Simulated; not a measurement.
# MnAs (element-swapped structure): how the settings move a relaxation

Aim: see which settings change the result for MnAs (element-swapped structure), by how much, and at what cost.

Computed with an electronic-structure code (reference: DFT PBE, plane waves, PAW, scalar-relativistic, no spin polarisation, unless a step's input says otherwise).

**1. Starting point**

Symmetry: F-43m, No. 216, cubic system. Conventional cell: a = 5.257 Å, b = 5.257 Å, c = 5.257 Å, α = 90.00°, β = 90.00°, γ = 90.00°. Mn (site symmetry -43m) has 4 As at 2.28 Å as nearest neighbours. As (site symmetry -43m) is surrounded by 4 Mn at 2.28 Å.

Coordinates:

```
Mn As
1.0
     0.00000    2.62834    2.62834
     2.62834    0.00000    2.62834
     2.62834    2.62834    0.00000
Mn As
1 1
Direct
  0.00000 0.00000 0.00000
  0.25000 0.25000 0.25000
```

**2. The reference run**

Input file input.yaml:

```yaml
crystal:
  lattice:
    - [0.0, 2.628342, 2.628342]
    - [2.628342, 0.0, 2.628342]
    - [2.628342, 2.628342, 0.0]
  atoms:
    - { symbol: Mn, position: [0.0, 0.0, 0.0] }
    - { symbol: As, position: [0.25, 0.25, 0.25] }
  symmetry: { tolerance: 0.0003 }
kpoints:
  mp_grid: { grid: [6, 6, 6], shift: [0, 0, 0] }
magnetization:
  spin_polarized: false
scf:
  occupations: { method: fermi_dirac, width: 0.0725 }
hamiltonian:
  pseudopotentials: { kind: paw }
  xc: pbe
basis:
  ecutwfc: 420
output:
  forces: true
  stress: true
  eigenvalues: true
  write_density: true
  write_potential: true
  elf: true
  volumetric_format: npy
relax:
  max_steps: 40
  cell: {}
```

Command:

```
> dft run input.yaml --threads 1 --pin off --max-ram 2560MiB --backend cpu --events-out ev --progress --plain --runs-dir out
```

The program printed (excerpt; [...] marks lines left out):

```text
Warning: RAYON_NUM_THREADS=1 ignored (pool sized by the plan → 1); use --threads N
[...]
Pseudopotentials: kind: paw
Pseudopotential: Mn, paw, valence charge 15, recommended cutoff 420 eV (normal), Mn.paw
Pseudopotential: As, paw, valence charge 15, recommended cutoff 420 eV (normal), As.paw
Functional definition: PBE
[...]
Crystal: 2 atoms, lattice volume = 36.314 Å³
Basis set: ecut = 420 eV, 725 PW (Γ), exchange–correlation on 50×50×50 points (8 copies of the dense FFT grid, shifted against one another)
Bands: 19, of which v1, the nominal top of the filled ones, is band 15 counted from 1 (14 counted from 0)
Symmetry: 24 space group operations
Space group: F-43m (ITA 216), of the structure as read, at distance tolerance 9.9e-4 Å
[...]
  k-point 0: bands = ["-67.8814", "-36.6866", "-36.6866", "-36.6866", "-24.2626", "-24.2626", "-24.2626", "-24.2512", "-24.2512", "-1.3391", "8.1456", "8.1456", "8.1456", "10.4168", "10.4168", "15.5879", "15.5879", "15.5879", "15.6798"]
[...]
--- Relaxed structure (4 steps of the walk, 4 accepted, 1 SCFs on fresh bases) ---
  F+E_penalty+E_count = -8753.98894746 eV   max|allowed force component| = 7.141e-17 eV/Å   (the final SCF, on the basis selected at the relaxed cell)
  cell:  # Å, volume = 37.6007 Å³
    - [3.330050370538431e-35, 2.6590223735081886, 2.6590223735081886]
    - [2.6590223735081886, -4.940933311701783e-35, 2.6590223735081886]
    - [2.6590223735081886, 2.6590223735081886, 4.3942734536885064e-34]
  atoms:
    - { symbol: Mn, position: [-2.8928544787089253e-34, 1.7937224340279616e-34, 3.0302459842940457e-34] }
    - { symbol: As, position: [0.25, 0.25, 0.25] }
```

Run time: 6.5 s. Hardware: 1 thread of Intel Xeon 6975P-C (Granite Rapids), shared host; peak memory 0.39 GiB.

**3. Variant: xc rpbe, ecutrho_ratio 9**

Changes to input.yaml since step 2:

```diff
@@ -17,5 +17,6 @@
   pseudopotentials: { kind: paw }
-  xc: pbe
+  xc: rpbe
 basis:
   ecutwfc: 420
+  ecutrho_ratio: 9
 output:
@@ -24,6 +25,2 @@
   eigenvalues: true
-  write_density: true
-  write_potential: true
-  elf: true
-  volumetric_format: npy
 relax:
```

Command:

```
> dft run input.yaml --threads 1 --pin off --max-ram 2560MiB --backend cpu --events-out ev --progress --plain --runs-dir out
```

The program printed (excerpt; [...] marks lines left out):

```text
Warning: RAYON_NUM_THREADS=1 ignored (pool sized by the plan → 1); use --threads N
[...]
Pseudopotentials: kind: paw
Pseudopotential: Mn, paw, valence charge 15, recommended cutoff 420 eV (normal), Mn.paw
Pseudopotential: As, paw, valence charge 15, recommended cutoff 420 eV (normal), As.paw
Functional definition: RPBE
[...]
Crystal: 2 atoms, lattice volume = 36.314 Å³
[...]
  F+E_penalty+E_count = -8764.48635107 eV   max|allowed force component| = 3.787e-17 eV/Å   (the final SCF, on the basis selected at the relaxed cell)
  cell:  # Å, volume = 38.5964 Å³
    - [-1.5079116609850387e-33, 2.6822894492248164, 2.6822894492248164]
    - [2.6822894492248164, 4.0842591451178715e-33, 2.6822894492248164]
    - [2.6822894492248164, 2.6822894492248164, 1.8980260822536072e-33]
  atoms:
    - { symbol: Mn, position: [-5.327737272134118e-34, 6.320009256915543e-34, 3.816430710697791e-34] }
    - { symbol: As, position: [0.25, 0.25, 0.25] }
```

Wall time 6.7 s (1 thread of Intel Xeon 6975P-C (Granite Rapids), shared host); peak memory 0.43 GiB.

After a change of functional the difference of the totals has no physical meaning; the final volume goes from 37.60 to 38.60 Å³. The numerical grids changed too.

**4. Variant: mp_grid.grid [2, 2, 2], xc revpbe**

Changes to input.yaml since step 2:

```diff
@@ -10,3 +10,3 @@
 kpoints:
-  mp_grid: { grid: [6, 6, 6], shift: [0, 0, 0] }
+  mp_grid: { grid: [2, 2, 2], shift: [0, 0, 0] }
 magnetization:
@@ -17,3 +17,3 @@
   pseudopotentials: { kind: paw }
-  xc: pbe
+  xc: revpbe
 basis:
@@ -24,6 +24,2 @@
   eigenvalues: true
-  write_density: true
-  write_potential: true
-  elf: true
-  volumetric_format: npy
 relax:
```

Command:

```
> dft run input.yaml --threads 1 --pin off --max-ram 2560MiB --backend cpu --events-out ev --progress --plain --runs-dir out
```

The program printed (excerpt; [...] marks lines left out):

```text
Warning: RAYON_NUM_THREADS=1 ignored (pool sized by the plan → 1); use --threads N
[...]
Pseudopotentials: kind: paw
Pseudopotential: Mn, paw, valence charge 15, recommended cutoff 420 eV (normal), Mn.paw
Pseudopotential: As, paw, valence charge 15, recommended cutoff 420 eV (normal), As.paw
Functional definition: revPBE
[...]
Crystal: 2 atoms, lattice volume = 36.314 Å³
[...]
  F+E_penalty+E_count = -8760.84084444 eV   max|allowed force component| = 4.799e-17 eV/Å   (the final SCF, on the basis selected at the relaxed cell)
  cell:  # Å, volume = 39.9678 Å³
    - [-3.490329842533479e-33, 2.7136884265873906, 2.7136884265873906]
    - [2.7136884265873906, -9.044285358389672e-34, 2.7136884265873906]
    - [2.7136884265873906, 2.7136884265873906, -3.3247302514643725e-33]
  atoms:
    - { symbol: Mn, position: [-2.7630958345452e-34, 2.5188442690605413e-34, 4.4270596244094364e-35] }
    - { symbol: As, position: [0.25, 0.25, 0.25] }
```

It took 1.9 s on 1 thread of Intel Xeon 6975P-C (Granite Rapids), shared host; peak memory 0.36 GiB.

After a change of functional the difference of the totals has no physical meaning; the final volume goes from 37.60 to 39.97 Å³. The k-point mesh changed too.

**5. Changing settings: starting moments, spin_polarized true, chi_scale 0.1**

Input file input.yaml:

```yaml
crystal:
  lattice:
    - [0.0, 2.628342, 2.628342]
    - [2.628342, 0.0, 2.628342]
    - [2.628342, 2.628342, 0.0]
  atoms:
    - { symbol: Mn, position: [0.0, 0.0, 0.0], spin: 1.0 }
    - { symbol: As, position: [0.25, 0.25, 0.25], spin: 1.0 }
  symmetry: { tolerance: 0.0003 }
kpoints:
  mp_grid: { grid: [6, 6, 6], shift: [0, 0, 0] }
magnetization:
  spin_polarized: true
scf:
  occupations: { method: fermi_dirac, width: 0.0725 }
  initial_density: { chi_scale: 0.1 }
hamiltonian:
  pseudopotentials: { kind: paw }
  xc: pbe
basis:
  ecutwfc: 420
output:
  forces: true
  stress: true
  eigenvalues: true
relax:
  max_steps: 40
  cell: {}
```

Command:

```
> dft run input.yaml --threads 1 --pin off --max-ram 2560MiB --backend cpu --events-out ev --progress --plain --runs-dir out
```

The program printed:

```text
Warning: RAYON_NUM_THREADS=1 ignored (pool sized by the plan → 1); use --threads N
Engine: dft, x86_64-unknown-linux-gnu
Pseudopotentials: kind: paw
Pseudopotential: Mn, paw, valence charge 15, recommended cutoff 420 eV (normal), Mn.paw
Pseudopotential: As, paw, valence charge 15, recommended cutoff 420 eV (normal), As.paw
Functional definition: PBE
  parameter kappa = 0.804
  parameter beta = 0.06672455060314922
  exchange = pbe_x(kappa = kappa, mu = beta*pi^2/3)
  correlation = pbe_c(beta = beta)
Crystal: 2 atoms, lattice volume = 36.314 Å³
Basis set: ecut = 420 eV, 725 PW (Γ), exchange–correlation on 50×50×50 points (8 copies of the dense FFT grid, shifted against one another)
Bands: 20, of which v1, the nominal top of the filled ones, is band 15 counted from 1 (14 counted from 0)
Symmetry: 24 space group operations
Space group: F-43m (ITA 216), of the structure as read, at distance tolerance 9.9e-4 Å
Magnetic group: BNS 216.74 (UNI 1576), of the structure as read, at distance tolerance 9.9e-4 Å
k-points: 16 of 216 (time reversal used)
Non-local potential: Mn, projectors of the file, l = 0: 3, l = 1: 2, l = 2: 3, l = 3: 1
Non-local potential: As, projectors of the file, l = 0: 2, l = 1: 2, l = 2: 3, l = 3: 1
PAW form: soft (Blöchl's): semilocal exchange-correlation on the pseudo side does not see the compensation charge
PAW one-centre angular grid: Mn, 590 points (default); XC on 64 Gauss nodes
PAW one-centre angular grid: As, 590 points (default); XC on 64 Gauss nodes
Initial density: superposition of atomic densities (chi_scale 0.1, normalization cell)
Starting moments: Σ|m| = 2 μB on 2 of 2 sites
Initial wavefunctions: pseudopotential atomic-orbital guess
Functional: x = pbe(κ = 0.804, μ = 0.2195149727645171), c = pbe(β = 0.06672455060314922)
iter 1 solved again at ethr=1.09e-3 eV; its pass at ethr=3.10e-3 eV (dr2=3.28e-1 eV) is discarded
SCF iter   1: F=—  HF=-8750.737734 eV  |F-HF|=—  |Δ(HF+E_count)|=         —  Δρ=2.98e-2 (↑2.58e-2 ↓2.98e-2)  dr2=3.33e-1  dr2_m=1.35e-1  M=1.388 μB ∫|m|=1.388 μB  β_m=0.30  ethr=1.09e-3  ⟨swp⟩=1.0  Hψ=3515  notcnv=0
Mixer restart at iter 1: flushing history
preconditioner: auto → Kerker (q_TF=auto, 2.643 Å⁻¹)  [metal: Δε(μ)=0.021 eV  Ē_g=7.492 eV  σ=0.072 eV  W_gap=0.07  n_scr=14 (ndim 8)  ℏωp=21.3 eV  f_vac=0.000  D(μ)=3.36/eV (n_scr^D=50)]
spin=Collinear: Kerker preconditioning applied to the charge; magnetization (m = ρ↑ − ρ↓) channel mixes plain (no charge-response kernel on spin).
SCF iter   2: F=—  HF=-8752.080772 eV  |F-HF|=—  |Δ(HF+E_count)|=    1.34e0  Δρ=2.44e-2 (↑2.44e-2 ↓2.02e-2)  dr2=2.67e-1  dr2_m=9.88e-2  M=1.381 μB ∫|m|=1.381 μB  β_m=0.65  ethr=1.09e-3  ⟨swp⟩=2.0  Hψ=777  notcnv=0
SCF iter   3: F=—  HF=-8754.673099 eV  |F-HF|=—  |Δ(HF+E_count)|=         —  Δρ=1.11e-1 (↑1.11e-1 ↓1.10e-1)  dr2=1.08e-1  dr2_m=4.02e0  M=2.842 μB ∫|m|=3.082 μB  β_m=1.00  ethr=8.91e-4  ⟨swp⟩=2.0  Hψ=881  notcnv=0
Mixer restart at iter 3: flushing history
SCF iter   4: F=—  HF=-8754.291067 eV  |F-HF|=—  |Δ(HF+E_count)|=   3.82e-1  Δρ=1.26e-2 (↑1.26e-2 ↓8.91e-3)  dr2=1.87e-1  dr2_m=2.76e-3  M=2.786 μB ∫|m|=3.132 μB  β_m=0.65  ethr=1.67e-4  ⟨swp⟩=2.8  Hψ=1433  notcnv=0  defer=5
SCF iter   5: F=—  HF=-8754.296731 eV  |F-HF|=—  |Δ(HF+E_count)|=   5.66e-3  Δρ=9.03e-3 (↑9.03e-3 ↓4.60e-3)  dr2=2.33e-2  dr2_m=9.61e-3  M=2.717 μB ∫|m|=3.068 μB  β_m=0.59  ethr=1.67e-4  ⟨swp⟩=2.6  Hψ=1457  notcnv=0  defer=5
SCF iter   6: F=—  HF=-8754.284447 eV  |F-HF|=—  |Δ(HF+E_count)|=   1.23e-2  Δρ=3.45e-3 (↑2.01e-3 ↓3.45e-3)  dr2=1.84e-2  dr2_m=4.95e-4  M=2.732 μB ∫|m|=3.088 μB  β_m=0.80  ethr=7.77e-5  ⟨swp⟩=2.0  Hψ=1306  notcnv=0  defer=5
SCF iter   7: F=—  HF=-8754.282078 eV  |F-HF|=—  |Δ(HF+E_count)|=   2.37e-3  Δρ=2.05e-3 (↑2.05e-3 ↓1.13e-3)  dr2=2.73e-3  dr2_m=1.41e-4  M=2.721 μB ∫|m|=3.078 μB  β_m=0.90  ethr=6.13e-5  ⟨swp⟩=2.0  Hψ=914  notcnv=0  defer=5
SCF iter   8: F=—  HF=-8754.281802 eV  |F-HF|=—  |Δ(HF+E_count)|=   2.76e-4  Δρ=6.27e-4 (↑6.27e-4 ↓3.82e-4)  dr2=4.91e-4  dr2_m=2.86e-5  M=2.732 μB ∫|m|=3.090 μB  β_m=0.95  ethr=9.09e-6  ⟨swp⟩=2.1  Hψ=1120  notcnv=0  defer=5
SCF iter   9: F=—  HF=-8754.281826 eV  |F-HF|=—  |Δ(HF+E_count)|=   2.44e-5  Δρ=1.43e-4 (↑1.20e-4 ↓1.43e-4)  dr2=3.91e-5  dr2_m=4.30e-7  M=2.733 μB ∫|m|=3.091 μB  β_m=0.79  ethr=1.64e-6  ⟨swp⟩=2.2  Hψ=855  notcnv=0  defer=5
SCF iter  10: F=—  HF=-8754.281821 eV  |F-HF|=—  |Δ(HF+E_count)|=   4.76e-6  Δρ=5.14e-5 (↑3.31e-5 ↓5.14e-5)  dr2=2.61e-6  dr2_m=1.61e-7  M=2.734 μB ∫|m|=3.092 μB  β_m=0.75  ethr=1.30e-7  ⟨swp⟩=2.0  Hψ=924  notcnv=0  defer=5
SCF iter  11: F=—  HF=-8754.281823 eV  |F-HF|=—  |Δ(HF+E_count)|=   1.51e-6  Δρ=2.75e-5 (↑1.33e-5 ↓2.75e-5)  dr2=3.31e-7  dr2_m=6.24e-8  M=2.734 μB ∫|m|=3.092 μB  β_m=0.87  ethr=8.69e-9  ⟨swp⟩=2.7  Hψ=959  notcnv=0  defer=5
SCF iter  12: F=—  HF=-8754.281824 eV  |F-HF|=—  |Δ(HF+E_count)|=   6.95e-7  Δρ=5.54e-6 (↑3.21e-6 ↓5.54e-6)  dr2=2.55e-8  dr2_m=1.18e-9  M=2.734 μB ∫|m|=3.092 μB  β_m=0.94  ethr=1.10e-9  ⟨swp⟩=2.0  Hψ=832  notcnv=0  defer=5
SCF iter  13: F=-8754.281824 eV  HF=-8754.281824 eV  |F-HF|=2.74e-8  |Δ(HF+E_count)|=   1.38e-8  Δρ=6.79e-6 (↑2.88e-6 ↓6.79e-6)  dr2=3.36e-8  dr2_m=1.72e-9  M=2.733 μB ∫|m|=3.092 μB  ethr=8.51e-11  ⟨swp⟩=2.7  Hψ=2000  notcnv=0
SCF 1 converged in 13 iterations: F = -8754.281824 eV  dr2 = 3.36e-8
relax step   1: F+E_penalty+E_count = -8754.28182366 eV  Δ(F+E_penalty+E_count) = +0.000e0 eV  max|allowed force component| = 3.123e-17 eV/Å  Δτ_max = 0.0000 Å  P = +15.123 GPa  Ω = 36.314 Å³  (13 SCF iters, dr2 threshold 1.00e-7 eV, accepted)
[... from here on, the SCF cycles and remarks between the steps are left out ...]
relax step   2: F+E_penalty+E_count = -8754.51395193 eV  Δ(F+E_penalty+E_count) = -2.321e-1 eV  max|allowed force component| = 4.134e-17 eV/Å  Δτ_max = 0.0000 Å  P = +6.429 GPa  Ω = 39.827 Å³  energy of the carried Pulay correction = -7.416e-4 eV  (10 SCF iters, dr2 threshold 2.00e-7 eV, accepted)
relax step   3: F+E_penalty+E_count = -8754.58850448 eV  Δ(F+E_penalty+E_count) = -7.455e-2 eV  max|allowed force component| = 4.163e-17 eV/Å  Δτ_max = 0.0000 Å  P = +2.104 GPa  Ω = 42.891 Å³  energy of the carried Pulay correction = -1.335e-3 eV  (10 SCF iters, dr2 threshold 2.00e-7 eV, accepted)
relax step   4: F+E_penalty+E_count = -8754.60496436 eV  Δ(F+E_penalty+E_count) = -1.646e-2 eV  max|allowed force component| = 8.211e-17 eV/Å  Δτ_max = 0.0000 Å  P = +0.252 GPa  Ω = 45.037 Å³  energy of the carried Pulay correction = -1.724e-3 eV  (10 SCF iters, dr2 threshold 2.00e-7 eV, accepted)
relax step   5: F+E_penalty+E_count = -8754.60506949 eV  Δ(F+E_penalty+E_count) = -1.051e-4 eV  max|allowed force component| = 5.667e-17 eV/Å  Δτ_max = 0.0000 Å  P = -0.101 GPa  Ω = 45.397 Å³  energy of the carried Pulay correction = -1.788e-3 eV  (10 SCF iters, dr2 threshold 1.59e-7 eV, accepted)
relax step   6: F+E_penalty+E_count = -8754.60512069 eV  Δ(F+E_penalty+E_count) = -5.120e-5 eV  max|allowed force component| = 7.459e-17 eV/Å  Δτ_max = 0.0000 Å  P = +0.000 GPa  Ω = 45.293 Å³  energy of the carried Pulay correction = -1.769e-3 eV  (8 SCF iters, dr2 threshold 2.57e-8 eV, accepted)
relax step   7: F+E_penalty+E_count = -8754.61118693 eV  Δ(F+E_penalty+E_count) = -6.066e-3 eV  max|allowed force component| = 6.476e-17 eV/Å  Δτ_max = 0.0000 Å  P = +0.272 GPa  Ω = 45.293 Å³  stress off target by 2.72e-1 GPa  SCF on the basis re-selected at this cell (its energy is not comparable with the rows above)  (11 SCF iters)
relax step   8: F+E_penalty+E_count = -8754.61138573 eV  Δ(F+E_penalty+E_count) = -1.988e-4 eV  max|allowed force component| = 6.592e-17 eV/Å  Δτ_max = 0.0000 Å  P = +0.027 GPa  Ω = 45.571 Å³  energy of the carried Pulay correction = -5.951e-5 eV  (8 SCF iters, dr2 threshold 1.84e-7 eV, accepted)
relax step   9: F+E_penalty+E_count = -8754.61145205 eV  Δ(F+E_penalty+E_count) = -6.632e-5 eV  max|allowed force component| = 7.344e-17 eV/Å  Δτ_max = 0.0000 Å  P = +0.024 GPa  Ω = 45.571 Å³  stress off target by 2.44e-2 GPa  SCF on the basis re-selected at this cell (its energy is not comparable with the rows above)  (8 SCF iters)
basis re-selected at this cell: Δ(F+E_penalty+E_count) = -6.632e-5 eV, ΔP = -0.002 GPa vs the last step (what re-selecting the basis moved, of the pressure what is left beyond the Pulay correction that the steps carried, after the strain that the cell walked since its last selection, with what the two solves' SCF thresholds leave and, on support functions, any second-order correction that the steps lacked; it is no measure of the basis error at this ecutwfc). This SCF's stress stands 2.44e-2 GPa from its target on what of the cell is left free (relax.cell.stress_tol is 5.00e-2 GPa) and its largest allowed force component is 7.34e-17 eV/Å (relax.f_tol is 1.00e-2 eV/Å): within both
SCF converged after 8 iterations
Magnetization: 3.7619 μB (16.8809 up, 13.1191 down)
Absolute magnetization: 4.1628 μB (∫|ρ↑−ρ↓|, with the PAW one-centre terms)
Spin contamination: 0.1708 ħ² per cell (⟨S²⟩ above its minimum at these occupations)
Per-site moments (μB) at R_I (Å): [(3.552952392081243, 1.0127638276605686), (-0.14359111874364894, 1.0127638276605686)]
Free energy (F): -8754.611452 eV
Harris-Foulkes:  -8754.611452 eV  (|F-HF|=0.00e0)
Internal energy: -8754.585000 eV  (E = F + TS)
E sigma→0 (E₀):  -8754.598226 eV
Entropy (-TS):   -0.026453 eV (-13.226 meV/atom)
Fermi energy:    8.635736 eV
--- Per-component energies (eV) ---
  E_band       = -588.399605
  E_kinetic    = 402.946912
  E_local      = -4379.560738  (includes V_loc(G=0)·N_el)
  E_nonlocal   = -422.703548
  E_hartree    = 2052.166705
  E_xc         = -190.491184
  E_vxc        = -221.480817  (∫ρ·V_xc dr)
  E_paw        = -3138.852402  (= ΣΔE_a)
  E_vpaw       = -71.934764  (= ΣTr[D̂ρ^β])
  E_aug_tail   = 0.000001  (compensation charges beyond the density's cutoff)
  E_ewald      = -3078.090745
  E_smearing   = -0.026453  (= −TS)
  E_closure    = 0.000000  (closes the sum)
  Σ components = -8754.611452   (vs F -8754.611452, Δ=0.00e0)
--- Forces (eV/Å), atoms counted from 1 ---
  atom   1  Mn     0.00000000    -0.00000000     0.00000000
  atom   2  As    -0.00000000     0.00000000    -0.00000000
  max |Σ_I F_I| component: 1.31e-16 eV/Å
--- Stress (GPa, compression-positive) ---
        0.024357       0.000000       0.000000
        0.000000       0.024357      -0.000000
       -0.000000      -0.000000       0.024357
  P = ⅓ Tr σ = 0.0244 GPa (0.244 kbar)
--- Band table (eV; the first three rows and the last of 32) ---
  k-point 0 ↑: bands = ["-72.8503", "-41.5936", "-41.5936", "-41.5936", "-26.4293", "-26.4293", "-26.4293", "-26.4196", "-26.4196", "-2.9706", "4.8497", "4.8497", "4.8497", "5.8570", "5.8570", "11.2076", "11.2076", "11.2076", "11.6302", "15.0759"]
  k-point 1 ↑: bands = ["-72.8503", "-41.5942", "-41.5937", "-41.5937", "-26.4296", "-26.4292", "-26.4292", "-26.4195", "-26.4195", "-2.7413", "4.6573", "4.9138", "4.9138", "5.8500", "5.8500", "9.1888", "10.7748", "10.7748", "12.7240", "15.5435"]
  k-point 2 ↑: bands = ["-72.8502", "-41.5955", "-41.5939", "-41.5939", "-26.4301", "-26.4291", "-26.4291", "-26.4194", "-26.4194", "-2.2076", "4.2688", "5.0041", "5.0041", "5.9081", "5.9081", "7.1585", "10.0727", "10.0727", "12.8766", "15.7894"]
  k-point 15 ↓: bands = ["-68.8892", "-37.7110", "-37.7098", "-37.7092", "-26.4591", "-26.4576", "-26.4570", "-26.4488", "-26.4482", "-1.6110", "4.9516", "6.0515", "6.6689", "8.5473", "9.2057", "9.7481", "9.8956", "10.5381", "14.6791", "15.8860"]
--- Relaxed structure (7 steps of the walk, 7 accepted, 2 SCFs on fresh bases) ---
  F+E_penalty+E_count = -8754.61145205 eV   max|allowed force component| = 7.344e-17 eV/Å   (the final SCF, on the basis selected at the relaxed cell)
  cell:  # Å, volume = 45.5712 Å³
    - [-8.43155517986635e-35, 2.835003483759249, 2.835003483759249]
    - [2.835003483759249, -1.6954345718650007e-34, 2.835003483759249]
    - [2.835003483759249, 2.835003483759249, -2.459731175565769e-34]
  atoms:
    - { symbol: Mn, position: [-1.9473337701335476e-34, 2.266005734476813e-34, 3.840283402639652e-34] }
    - { symbol: As, position: [0.25, 0.25, 0.25] }
```

Run time: 29 s. Hardware: 1 thread of Intel Xeon 6975P-C (Granite Rapids), shared host; peak memory 0.4 GiB.

Changing the spin polarisation and start moves the energy by -311.3 meV/atom, and the absolute moment goes from 0.00 to 4.16 μB and the final volume goes from 37.60 to 45.57 Å³. The runs ended in different states; this one is the lower.

(Part 1 of 2 ends here.)
